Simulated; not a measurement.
# HfTi3O8: the cell at several levels of theory, part 2 of 3

The system is HfTi3O8 built on the rutile host prototype, a generated structure that needn't be the ground state.

Plane waves.

## Step 3: Relaxation with r2SCAN

Start: the result of step 2.

input.yaml

```yaml
crystal:
  lattice:
    - [3.3126251907, -3.3357204916, 0.0]
    - [3.3126251907, 3.3357204916, 0.0]
    - [0.0, 0.0, 6.0786741653]
  atoms:
    - { symbol: Ti, position: [0.5, 0.5, 0.2555435016] }
    - { symbol: Hf, position: [0.0, 0.0, 0.0] }
    - { symbol: O, position: [0.1994185369, 0.1994185369, 0.2637706067] }
    - { symbol: O, position: [0.8005814631, 0.8005814631, 0.2637706067] }
    - { symbol: O, position: [0.6866817263, 0.3133182737, 0.0] }
    - { symbol: O, position: [0.3133182737, 0.6866817263, 0.0] }
    - { symbol: Ti, position: [0.5, 0.5, 0.7444564984] }
    - { symbol: Ti, position: [0.0, 0.0, 0.5] }
    - { symbol: O, position: [0.1994185369, 0.1994185369, 0.7362293933] }
    - { symbol: O, position: [0.8005814631, 0.8005814631, 0.7362293933] }
    - { symbol: O, position: [0.6936761363, 0.3063238637, 0.5] }
    - { symbol: O, position: [0.3063238637, 0.6936761363, 0.5] }
kpoints:
  mp_grid: { grid: [6, 6, 4] }
hamiltonian:
  xc: r2scan
scf:
  occupations: { method: fermi_dirac, width: 0.02 }
relax:
  f_tol: 0.005
  cell: {}
```

The log of the run:

```text
Engine: dft, x86_64-unknown-linux-gnu
Pseudopotentials: kind: paw
Pseudopotential: Ti, paw, valence charge 12, recommended cutoff 500 eV (meta_gga), Ti.paw
Pseudopotential: Hf, paw, valence charge 26, recommended cutoff 500 eV (meta_gga), Hf.paw
Pseudopotential: O, paw, valence charge 6, recommended cutoff 500 eV (meta_gga), O.paw
Functional definition: r2SCAN
  parameter k0 = 0.174
  parameter k1 = 0.065
  parameter a1 = 4.9479
  exchange = r2scan_x(k0 = k0, k1 = k1, a1 = a1)
  correlation = r2scan_c
Crystal: 12 atoms, lattice volume = 134.339 Å³
Basis set: ecut = 500 eV, 3399 PW (Γ), exchange–correlation on 144×144×180 points (64 copies of the dense FFT grid, shifted against one another)
Bands: 67, of which v1, the nominal top of the filled ones, is band 55 counted from 1 (54 counted from 0)
Symmetry: 8 space group operations
Space group: Cmmm (ITA 65), of the structure as read, at distance tolerance 5.1e-5 Å
k-points: 39 of 144
Non-local potential: Ti, projectors of the file, l = 0: 3, l = 1: 2, l = 2: 3, l = 3: 1
Non-local potential: Hf, projectors of the file, l = 0: 3, l = 1: 2, l = 2: 2, l = 3: 3
Non-local potential: O, projectors of the file, l = 0: 2, l = 1: 2, l = 2: 1
PAW form: soft (Blöchl's): semilocal exchange-correlation on the pseudo side does not see the compensation charge
PAW frozen core: Ti, regenerated for the run's functional (the file was generated under x = pbe(κ = 0.804, μ = 0.2195149727645171), c = pbe(β = 0.06672455060314922))
PAW frozen core: Hf, regenerated for the run's functional (the file was generated under x = pbe(κ = 0.804, μ = 0.2195149727645171), c = pbe(β = 0.06672455060314922))
PAW frozen core: O, regenerated for the run's functional (the file was generated under x = pbe(κ = 0.804, μ = 0.2195149727645171), c = pbe(β = 0.06672455060314922))
PAW one-centre angular grid: Ti, 590 points (default); XC on 160 Gauss nodes
PAW one-centre angular grid: Hf, 974 points (default); XC on 160 Gauss nodes
PAW one-centre angular grid: O, 302 points (default); XC on 160 Gauss nodes
Initial density: superposition of atomic densities (neutral atoms: chi_scale 0, normalization atom), corrected by the library's trained network
Initial wavefunctions: pseudopotential atomic-orbital guess
Functional: x = r2scan, c = r2scan; τ floored in thin density (d = 2e-4 eV/Å³)
SCF iter   1: F=—  HF=-27814.889038 eV  |F-HF|=—  |Δ(HF+E_count)|=         —  Δρ=2.50e-2  dr2=1.03e0  dr2_τ=7.54e-1  ethr=1.77e-3  ⟨swp⟩=5.9  Hψ=8932  notcnv=0  defer=2
preconditioner: auto → Resta (q_TF=auto, 2.639 Å⁻¹)  ε∞=7.0  [insulator: Δε(μ)=2.849 eV  Ē_g=11.544 eV  σ=0.020 eV  W_gap=1.00  n_scr=36 (ndim 8)  ℏωp=28.3 eV  f_vac=0.042  D(μ)=0.00/eV (n_scr^D=0)  ε∞_Penn≈7.0]
SCF iter   2: F=—  HF=-27814.908632 eV  |F-HF|=—  |Δ(HF+E_count)|=   1.96e-2  Δρ=1.07e-2  dr2=7.56e-2  dr2_τ=4.78e-2  ethr=9.36e-4  ⟨swp⟩=3.9  Hψ=5597  notcnv=0  defer=123
SCF iter   3: F=—  HF=-27814.901219 eV  |F-HF|=—  |Δ(HF+E_count)|=   7.41e-3  Δρ=3.88e-3  dr2=1.22e-2  dr2_τ=1.15e-3  ethr=6.87e-5  ⟨swp⟩=2.1  Hψ=4332  notcnv=0  defer=6
automatic band count: iteration 3 solves 64 bands in place of 67: the levels show a gap, and the empty bands left out lie too high to hold charge; the band table lists the bands solved (type scf.n_extra_bands for more)
SCF iter   4: F=—  HF=-27814.901438 eV  |F-HF|=—  |Δ(HF+E_count)|=   2.20e-4  Δρ=1.47e-3  dr2=1.80e-3  dr2_τ=4.07e-4  ethr=1.10e-5  ⟨swp⟩=2.0  Hψ=3759  notcnv=0  defer=6
SCF iter   5: F=—  HF=-27814.901560 eV  |F-HF|=—  |Δ(HF+E_count)|=   1.22e-4  Δρ=3.28e-4  dr2=1.58e-4  dr2_τ=2.46e-5  ethr=1.64e-6  ⟨swp⟩=2.0  Hψ=4260  notcnv=0  defer=6
SCF iter   6: F=—  HF=-27814.900872 eV  |F-HF|=—  |Δ(HF+E_count)|=   6.88e-4  Δρ=1.37e-4  dr2=2.89e-5  dr2_τ=2.01e-6  ethr=1.44e-7  ⟨swp⟩=2.0  Hψ=4537  notcnv=0  defer=6
SCF iter   7: F=—  HF=-27814.901406 eV  |F-HF|=—  |Δ(HF+E_count)|=   5.33e-4  Δρ=6.24e-5  dr2=4.90e-6  dr2_τ=7.16e-7  ethr=2.63e-8  ⟨swp⟩=2.0  Hψ=3712  notcnv=0  defer=6
SCF iter   8: F=—  HF=-27814.901405 eV  |F-HF|=—  |Δ(HF+E_count)|=   6.26e-7  Δρ=2.73e-5  dr2=1.14e-6  dr2_τ=1.02e-7  ethr=4.46e-9  ⟨swp⟩=2.0  Hψ=3999  notcnv=0  defer=6
SCF iter   9: F=—  HF=-27814.901405 eV  |F-HF|=—  |Δ(HF+E_count)|=   6.61e-9  Δρ=9.41e-6  dr2=1.49e-7  dr2_τ=1.15e-8  ethr=1.04e-9  ⟨swp⟩=2.0  Hψ=4622  notcnv=0  defer=6
SCF iter  10: F=-27814.901405 eV  HF=-27814.901405 eV  |F-HF|=3.78e-8  |Δ(HF+E_count)|=   2.34e-8  Δρ=4.53e-6  dr2=3.85e-8  dr2_τ=3.85e-9  ethr=9.09e-11  ⟨swp⟩=4.7  Hψ=7933  notcnv=0
SCF 1 converged in 10 iterations: F = -27814.901405 eV  dr2 = 3.85e-8
relax step   1: F+E_penalty+E_count = -27814.90140499 eV  Δ(F+E_penalty+E_count) = +0.000e0 eV  max|allowed force component| = 6.948e-2 eV/Å  Δτ_max = 0.0000 Å  P = -5.195 GPa  Ω = 134.339 Å³  (10 SCF iters, dr2 threshold 1.00e-7 eV, accepted)
Crystal: 12 atoms, lattice volume = 131.649 Å³
Basis set: ecut = 500 eV, 3313 PW (Γ), exchange–correlation on 144×144×180 points (64 copies of the dense FFT grid, shifted against one another)
Initial density: handed on by an earlier stage of this run
Initial wavefunctions: those handed on with the density
iter 1 solved again at ethr=2.11e-5 eV; its pass at ethr=3.10e-3 eV (dr2=2.32e-2 eV) is discarded
SCF iter   1: F=—  HF=-27814.925462 eV  |F-HF|=—  |Δ(HF+E_count)|=         —  Δρ=3.63e-3  dr2=2.47e-2  dr2_τ=4.76e-2  ethr=2.11e-5  ⟨swp⟩=1.2  Hψ=12173  notcnv=0
automatic band count: iteration 1 solves 64 bands in place of 67: the levels show a gap, and the empty bands left out lie too high to hold charge; the band table lists the bands solved (type scf.n_extra_bands for more)
preconditioner: auto → Resta (q_TF=auto, 2.648 Å⁻¹)  ε∞=8.2  [insulator: Δε(μ)=2.389 eV  Ē_g=10.672 eV  σ=0.020 eV  W_gap=1.00  n_scr=36 (ndim 8)  ℏωp=28.6 eV  f_vac=0.035  D(μ)=0.00/eV (n_scr^D=0)  ε∞_Penn≈8.2]
SCF iter   2: F=—  HF=-27814.952403 eV  |F-HF|=—  |Δ(HF+E_count)|=   2.69e-2  Δρ=1.41e-3  dr2=4.17e-3  dr2_τ=5.07e-4  ethr=2.11e-5  ⟨swp⟩=2.1  Hψ=4362  notcnv=0
SCF iter   3: F=—  HF=-27814.951947 eV  |F-HF|=—  |Δ(HF+E_count)|=   4.56e-4  Δρ=8.03e-4  dr2=1.57e-3  dr2_τ=5.23e-5  ethr=3.79e-6  ⟨swp⟩=2.0  Hψ=3739  notcnv=0
SCF iter   4: F=—  HF=-27814.951759 eV  |F-HF|=—  |Δ(HF+E_count)|=   1.87e-4  Δρ=2.81e-4  dr2=1.15e-4  dr2_τ=1.50e-5  ethr=1.43e-6  ⟨swp⟩=2.0  Hψ=4658  notcnv=0
SCF iter   5: F=—  HF=-27814.951651 eV  |F-HF|=—  |Δ(HF+E_count)|=   1.08e-4  Δρ=1.58e-4  dr2=3.31e-5  dr2_τ=4.14e-6  ethr=1.05e-7  ⟨swp⟩=2.0  Hψ=3923  notcnv=0
SCF iter   6: F=—  HF=-27814.951650 eV  |F-HF|=—  |Δ(HF+E_count)|=   6.70e-7  Δρ=4.96e-5  dr2=3.77e-6  dr2_τ=4.37e-7  ethr=3.01e-8  ⟨swp⟩=2.0  Hψ=4641  notcnv=0
SCF iter   7: F=-27814.951650 eV  HF=-27814.951650 eV  |F-HF|=5.36e-7  |Δ(HF+E_count)|=   1.73e-7  Δρ=2.58e-5  dr2=9.25e-7  dr2_τ=1.28e-7  ethr=1.09e-9  ⟨swp⟩=5.0  Hψ=8932  notcnv=0
SCF 2 converged in 7 iterations: F = -27814.951650 eV  dr2 = 9.25e-7
relax step   2: F+E_penalty+E_count = -27814.95164987 eV  Δ(F+E_penalty+E_count) = -5.024e-2 eV  max|allowed force component| = 1.295e-1 eV/Å  Δτ_max = 0.0051 Å  P = -0.604 GPa  Ω = 131.649 Å³  energy of the carried Pulay correction = +1.583e-3 eV  (7 SCF iters, dr2 threshold 1.20e-6 eV, accepted)
Crystal: 12 atoms, lattice volume = 131.186 Å³
Basis set: ecut = 500 eV, 3297 PW (Γ), exchange–correlation on 144×144×180 points (64 copies of the dense FFT grid, shifted against one another)
iter 1 solved again at ethr=5.36e-7 eV; its pass at ethr=3.10e-3 eV (dr2=5.90e-4 eV) is discarded
SCF iter   1: F=—  HF=-27814.953812 eV  |F-HF|=—  |Δ(HF+E_count)|=         —  Δρ=7.08e-4  dr2=5.01e-4  dr2_τ=8.94e-3  ethr=5.36e-7  ⟨swp⟩=2.0  Hψ=12216  notcnv=0
automatic band count: iteration 1 solves 64 bands in place of 67: the levels show a gap, and the empty bands left out lie too high to hold charge; the band table lists the bands solved (type scf.n_extra_bands for more)
preconditioner: auto → Resta (q_TF=auto, 2.649 Å⁻¹)  ε∞=8.3  [insulator: Δε(μ)=2.364 eV  Ē_g=10.634 eV  σ=0.020 eV  W_gap=1.00  n_scr=36 (ndim 8)  ℏωp=28.6 eV  f_vac=0.037  D(μ)=0.00/eV (n_scr^D=0)  ε∞_Penn≈8.3]
SCF iter   2: F=—  HF=-27814.954898 eV  |F-HF|=—  |Δ(HF+E_count)|=   1.09e-3  Δρ=3.34e-4  dr2=1.33e-4  dr2_τ=1.50e-5  ethr=4.56e-7  ⟨swp⟩=2.0  Hψ=4485  notcnv=0
SCF iter   3: F=—  HF=-27814.954897 eV  |F-HF|=—  |Δ(HF+E_count)|=   1.02e-6  Δρ=1.47e-4  dr2=2.43e-5  dr2_τ=3.89e-6  ethr=1.21e-7  ⟨swp⟩=2.1  Hψ=3415  notcnv=0
SCF iter   4: F=—  HF=-27814.954898 eV  |F-HF|=—  |Δ(HF+E_count)|=   1.13e-6  Δρ=5.41e-5  dr2=3.36e-6  dr2_τ=3.83e-7  ethr=2.21e-8  ⟨swp⟩=2.0  Hψ=3963  notcnv=0
SCF iter   5: F=-27814.954899 eV  HF=-27814.954899 eV  |F-HF|=3.37e-8  |Δ(HF+E_count)|=   7.36e-7  Δρ=1.93e-5  dr2=4.27e-7  dr2_τ=5.64e-8  ethr=1.09e-9  ⟨swp⟩=4.0  Hψ=8792  notcnv=0
SCF 3 converged in 5 iterations: F = -27814.954899 eV  dr2 = 4.27e-7
relax step   3: F+E_penalty+E_count = -27814.95489906 eV  Δ(F+E_penalty+E_count) = -3.249e-3 eV  max|allowed force component| = 5.362e-2 eV/Å  Δτ_max = 0.0054 Å  P = +0.112 GPa  Ω = 131.186 Å³  energy of the carried Pulay correction = +1.859e-3 eV  (5 SCF iters, dr2 threshold 1.20e-6 eV, accepted)
[... 10 lines left out ...]
relax step   4: F+E_penalty+E_count = -27814.95525967 eV  Δ(F+E_penalty+E_count) = -3.606e-4 eV  max|allowed force component| = 2.959e-2 eV/Å  Δτ_max = 0.0009 Å  P = +0.072 GPa  Ω = 131.170 Å³  energy of the carried Pulay correction = +1.868e-3 eV  (4 SCF iters, dr2 threshold 5.70e-7 eV, accepted)
[... 10 lines left out ...]
relax step   5: F+E_penalty+E_count = -27814.95537282 eV  Δ(F+E_penalty+E_count) = -1.131e-4 eV  max|allowed force component| = 7.822e-3 eV/Å  Δτ_max = 0.0012 Å  P = +0.009 GPa  Ω = 131.173 Å³  energy of the carried Pulay correction = +1.867e-3 eV  (5 SCF iters, dr2 threshold 7.98e-8 eV, accepted)
[... 11 lines left out ...]
relax step   6: F+E_penalty+E_count = -27814.95537962 eV  Δ(F+E_penalty+E_count) = -6.804e-6 eV  max|allowed force component| = 4.446e-3 eV/Å  Δτ_max = 0.0006 Å  P = +0.000 GPa  Ω = 131.172 Å³  energy of the carried Pulay correction = +1.867e-3 eV  (6 SCF iters, dr2 threshold 3.82e-9 eV, accepted)
Initial wavefunctions: pseudopotential atomic-orbital guess (no wavefunctions were taken with the density)
iter 1 solved again at ethr=5.72e-8 eV; its pass at ethr=3.10e-3 eV (dr2=6.29e-5 eV) is discarded
SCF iter   1: F=—  HF=-27814.952880 eV  |F-HF|=—  |Δ(HF+E_count)|=         —  Δρ=7.88e-5  dr2=7.69e-7  dr2_τ=4.16e-6  ethr=5.72e-8  ⟨swp⟩=3.9  Hψ=16498  notcnv=0
preconditioner: auto → Resta (q_TF=auto, 2.649 Å⁻¹)  ε∞=7.6  [insulator: Δε(μ)=2.357 eV  Ē_g=11.155 eV  σ=0.020 eV  W_gap=1.00  n_scr=36 (ndim 8)  ℏωp=28.6 eV  f_vac=0.037  D(μ)=0.00/eV (n_scr^D=0)  ε∞_Penn≈7.6]
SCF iter   2: F=—  HF=-27814.953418 eV  |F-HF|=—  |Δ(HF+E_count)|=   5.38e-4  Δρ=4.16e-5  dr2=2.21e-7  dr2_τ=2.91e-7  ethr=6.99e-10  ⟨swp⟩=2.2  Hψ=4149  notcnv=0
SCF iter   3: F=—  HF=-27814.953418 eV  |F-HF|=—  |Δ(HF+E_count)|=   4.67e-7  Δρ=5.39e-6  dr2=1.50e-8  dr2_τ=6.19e-9  ethr=2.01e-10  ⟨swp⟩=2.0  Hψ=4132  notcnv=0
SCF iter   4: F=—  HF=-27814.953418 eV  |F-HF|=—  |Δ(HF+E_count)|=   4.32e-9  Δρ=9.75e-7  dr2=7.68e-10  dr2_τ=2.87e-10  ethr=1.36e-11  ⟨swp⟩=2.0  Hψ=4739  notcnv=0
SCF iter   5: F=—  HF=-27814.953418 eV  |F-HF|=—  |Δ(HF+E_count)|=  4.44e-10  Δρ=3.55e-7  dr2=1.45e-10  dr2_τ=1.47e-11  ethr=1.00e-12  ⟨swp⟩=4.7  Hψ=9266  notcnv=0
SCF iter   6: F=-27814.953418 eV  HF=-27814.953418 eV  |F-HF|=4.37e-11  |Δ(HF+E_count)|=  8.73e-11  Δρ=2.26e-7  dr2=5.74e-11  dr2_τ=8.88e-12  ethr=1.00e-12  ⟨swp⟩=4.0  Hψ=8436  notcnv=0
SCF 7 converged in 6 iterations: F = -27814.953418 eV  dr2 = 5.74e-11
relax step   7: F+E_penalty+E_count = -27814.95341809 eV  Δ(F+E_penalty+E_count) = +1.962e-3 eV  max|allowed force component| = 4.412e-3 eV/Å  Δτ_max = 0.0000 Å  P = +0.012 GPa  Ω = 131.172 Å³  stress off target by 1.81e-2 GPa  SCF on the basis re-selected at this cell (its energy is not comparable with the rows above)  (6 SCF iters)
basis re-selected at this cell: Δ(F+E_penalty+E_count) = +1.962e-3 eV, ΔP = +0.011 GPa vs the last step (what re-selecting the basis moved, of the pressure what is left beyond the Pulay correction that the steps carried, after the strain that the cell walked since its last selection, with what the two solves' SCF thresholds leave and, on support functions, any second-order correction that the steps lacked; it is no measure of the basis error at this ecutwfc). This SCF's stress stands 1.81e-2 GPa from its target on what of the cell is left free (relax.cell.stress_tol is 5.00e-2 GPa) and its largest allowed force component is 4.41e-3 eV/Å (relax.f_tol is 5.00e-3 eV/Å): within both
SCF converged after 6 iterations
Free energy (F): -27814.953418 eV
Harris-Foulkes:  -27814.953418 eV  (|F-HF|=4.37e-11)
Internal energy: -27814.953418 eV  (E = F + TS)
E sigma→0 (E₀):  -27814.953418 eV
Fermi energy:    10.957064 eV
--- Per-component energies (eV) ---
  E_band       = -771.462253
  E_kinetic    = 2650.329369
  E_local      = -11568.295402  (includes V_loc(G=0)·N_el)
  E_nonlocal   = -864.128048
  E_hartree    = 4929.156259
  E_xc         = -1154.938982
  E_vxc        = -1544.845371  (∫ρ·V_xc dr)
  E_paw        = -11393.418150  (= ΣΔE_a)
  E_vpaw       = 600.847725  (= ΣTr[D̂ρ^β])
  E_aug_tail   = 0.009054  (compensation charges beyond the density's cutoff)
  E_vtau       = 96.307667  (kinetic-family band-sum trace: ∫τ·v_τ [+ j·A + Jᵃ·Aᵃ] dr)
  E_ewald      = -10412.973142
  E_core_change = -0.694377  (= ΣΔE_core)
  E_smearing   = -0.000000  (= −TS)
  E_closure    = 0.000000  (closes the sum)
  Σ components = -27814.953418   (vs F -27814.953418, Δ=0.00e0)
--- Forces (eV/Å), atoms counted from 1 ---
  atom   1  Ti     0.00000000    -0.00000000     0.00441172
  atom   2  Hf     0.00000000    -0.00000000     0.00000000
  atom   3  O      0.00068153    -0.00000000     0.00063120
  atom   4  O     -0.00068153     0.00000000     0.00063120
  atom   5  O      0.00000000    -0.00277495     0.00000000
  atom   6  O      0.00000000     0.00277495    -0.00000000
  atom   7  Ti     0.00000000     0.00000000    -0.00441172
  atom   8  Ti     0.00000000     0.00000000     0.00000000
  atom   9  O      0.00068153    -0.00000000    -0.00063120
  atom  10  O     -0.00068153     0.00000000    -0.00063120
  atom  11  O      0.00000000     0.00155468     0.00000000
  atom  12  O      0.00000000    -0.00155468    -0.00000000
  max |Σ_I F_I| component: 1.95e-18 eV/Å
--- Stress (GPa, compression-positive) ---
        0.005383      -0.000000      -0.000000
       -0.000000       0.011622       0.000000
       -0.000000       0.000000       0.018097
  P = ⅓ Tr σ = 0.0117 GPa (0.117 kbar)
--- Band table (eV; the first three rows and the last of 39) ---
  k-point 0: bands = ["-52.3051", "-49.3917", "-49.3597", "-49.3056", "-24.7871", "-24.6216", "-24.5983", "-24.5687", "-24.5096", "-24.4890", "-24.4214", "-24.4175", "-24.4041", "-20.5453", "-20.4790", "-20.4344", "-9.3316", "-8.3330", "-8.1508", "-7.8817", "-7.8622", "-7.7990", "-7.4789", "-7.3725", "-0.6190", "-0.6158", "-0.6078", "-0.5997", "-0.5934", "-0.5928", "-0.5865", "3.9697", "4.3791", "4.9327", "5.2098", "5.4035", "5.8835", "5.9102", "6.1142", "6.1336", "6.1759", "6.2212", "6.9394", "7.0671", "7.2099", "7.3663", "7.5096", "7.7215", "7.8211", "8.2312", "8.5601", "9.0258", "9.3253", "9.3266", "9.7881", "12.2695", "12.5476", "12.6335", "12.6936", "13.0710", "13.1165", "13.1491", "13.8019", "13.9572", "14.6380", "15.2313", "15.5803"]
  k-point 1: bands = ["-52.3050", "-49.3873", "-49.3641", "-49.3056", "-24.7341", "-24.6135", "-24.5850", "-24.5642", "-24.5149", "-24.5048", "-24.4602", "-24.4201", "-24.4153", "-20.5633", "-20.4806", "-20.4345", "-9.1619", "-8.2963", "-8.1486", "-8.0588", "-7.7937", "-7.7434", "-7.5728", "-7.4432", "-0.6200", "-0.6186", "-0.6080", "-0.5999", "-0.5943", "-0.5922", "-0.5866", "4.2079", "4.5448", "5.1104", "5.2709", "5.4153", "5.7182", "5.7730", "5.8411", "5.8744", "6.0681", "6.4372", "6.4838", "7.3585", "7.3682", "7.4665", "7.6225", "7.8791", "8.2363", "8.4359", "8.4518", "8.4568", "9.0520", "9.1005", "9.6996", "12.4664", "12.4774", "12.6826", "12.8883", "13.0245", "13.1522", "13.1737", "13.6665", "14.0956", "14.8147", "14.8602", "15.2532"]
  k-point 2: bands = ["-52.3050", "-49.3795", "-49.3720", "-49.3057", "-24.6261", "-24.6080", "-24.5687", "-24.5626", "-24.5586", "-24.5294", "-24.5214", "-24.4189", "-24.4135", "-20.5813", "-20.4822", "-20.4345", "-8.7850", "-8.6710", "-8.0963", "-7.8892", "-7.8029", "-7.7443", "-7.6577", "-7.5813", "-0.6241", "-0.6182", "-0.6081", "-0.6001", "-0.5951", "-0.5916", "-0.5867", "4.7061", "4.8874", "4.9170", "5.0832", "5.5811", "5.5975", "5.6511", "5.6611", "5.6668", "5.9802", "6.3785", "6.5327", "7.3173", "7.3386", "7.8255", "7.8825", "8.0354", "8.0366", "8.3247", "8.4554", "8.5588", "8.6225", "9.0959", "9.4520", "12.3419", "12.5381", "12.9250", "12.9665", "13.1940", "13.1989", "13.2827", "13.3268", "14.2220", "14.5251", "15.0042", "15.0772"]
  k-point 38: bands = ["-52.3049", "-49.3790", "-49.3719", "-49.3060", "-24.6256", "-24.6044", "-24.5716", "-24.5690", "-24.5658", "-24.5312", "-24.5237", "-24.4151", "-24.4104", "-20.5794", "-20.4874", "-20.4423", "-8.4236", "-8.2777", "-8.1971", "-8.1115", "-7.9875", "-7.8309", "-7.7567", "-7.6593", "-0.6243", "-0.6148", "-0.6123", "-0.5982", "-0.5978", "-0.5930", "-0.5917", "4.7085", "4.7833", "4.8914", "5.0123", "5.0913", "5.1089", "5.2238", "5.3290", "6.8784", "7.0206", "7.0329", "7.1071", "7.6171", "7.8332", "7.8444", "7.9388", "7.9479", "8.0181", "8.1996", "8.2110", "8.3064", "8.3706", "8.5377", "8.7748", "12.5757", "12.8984", "12.9806", "13.0162", "13.1440", "13.1893", "13.2896", "13.3396", "13.5103", "14.6533", "15.0794", "15.8150"]
--- Relaxed structure (6 steps of the walk, 6 accepted, 1 SCFs on fresh bases) ---
  F+E_penalty+E_count = -27814.95341809 eV   max|allowed force component| = 4.412e-3 eV/Å   (the final SCF, on the basis selected at the relaxed cell)
  cell:  # Å, volume = 131.1721 Å³
    - [3.2798867979688806, -3.3033058382555516, -9.155039128638044e-36]
    - [3.2798867979688806, 3.3033058382555516, -1.9339241830507184e-34]
    - [-1.8583750437660007e-34, -1.6786763158102493e-34, 6.053462383673122]
  atoms:
    - { symbol: Ti, position: [0.5, 0.5, 0.2553700897721811] }
    - { symbol: Hf, position: [4.0742457976932854e-20, 4.10810286892723e-20, -7.803320881552764e-21] }
    - { symbol: O, position: [0.1998449373098003, 0.1998449373098003, 0.26344346753163084] }
    - { symbol: O, position: [0.8001550626901998, 0.8001550626901998, 0.26344346753163084] }
    - { symbol: O, position: [0.6867176153077897, 0.31328238469221026, -7.803320881552764e-21] }
    - { symbol: O, position: [0.31328238469221026, 0.6867176153077897, -7.803320881552764e-21] }
    - { symbol: Ti, position: [0.5, 0.5, 0.7446299102278187] }
    - { symbol: Ti, position: [4.074245797693293e-20, 4.108102868927251e-20, 0.4999999999999999] }
    - { symbol: O, position: [0.1998449373098003, 0.1998449373098003, 0.7365565324683689] }
    - { symbol: O, position: [0.8001550626901998, 0.8001550626901998, 0.7365565324683689] }
    - { symbol: O, position: [0.694632717275013, 0.30536728272498725, 0.4999999999999999] }
    - { symbol: O, position: [0.30536728272498725, 0.694632717275013, 0.4999999999999999] }
```

Wall time 32 s (1 × NVIDIA H100 80GB HBM3 with 2 threads of AMD EPYC 7R13 (Zen 3), shared host); peak host memory 1.2 GiB.

Ionic steps:

```csv
step,energy change (meV/atom),largest force (eV/Å),pressure (GPa),volume (Å³/atom)
1,0.0,0.0695,-5.19,11.195
2,-4.2,0.1295,-0.60,10.971
3,-4.5,0.0536,0.11,10.932
4,-4.5,0.0296,0.07,10.931
5,-4.5,0.0078,0.01,10.931
6,-4.5,0.0044,0.00,10.931
7,-4.3,0.0044,0.01,10.931
```

Step 7 solves the same cell on a plane-wave basis chosen anew, so the energy can jump there without a move.

The table lists every geometry solved, with passes on a fresh basis, whose energies don't compare exactly with the rows above.

|  | before | after | change |
| --- | --- | --- | --- |
| a (Å) | 6.625 | 6.560 | -0.99 % |
| b (Å) | 6.671 | 6.607 | -0.97 % |
| c (Å) | 6.079 | 6.053 | -0.41 % |
| volume (Å³/atom) | 11.195 | 10.931 | -2.36 % |
| shortest distance (Å) | 1.951 | 1.941 | -0.51 % |
| space group | Cmmm | Cmmm | same |

(Continued in part 3 of 3.)
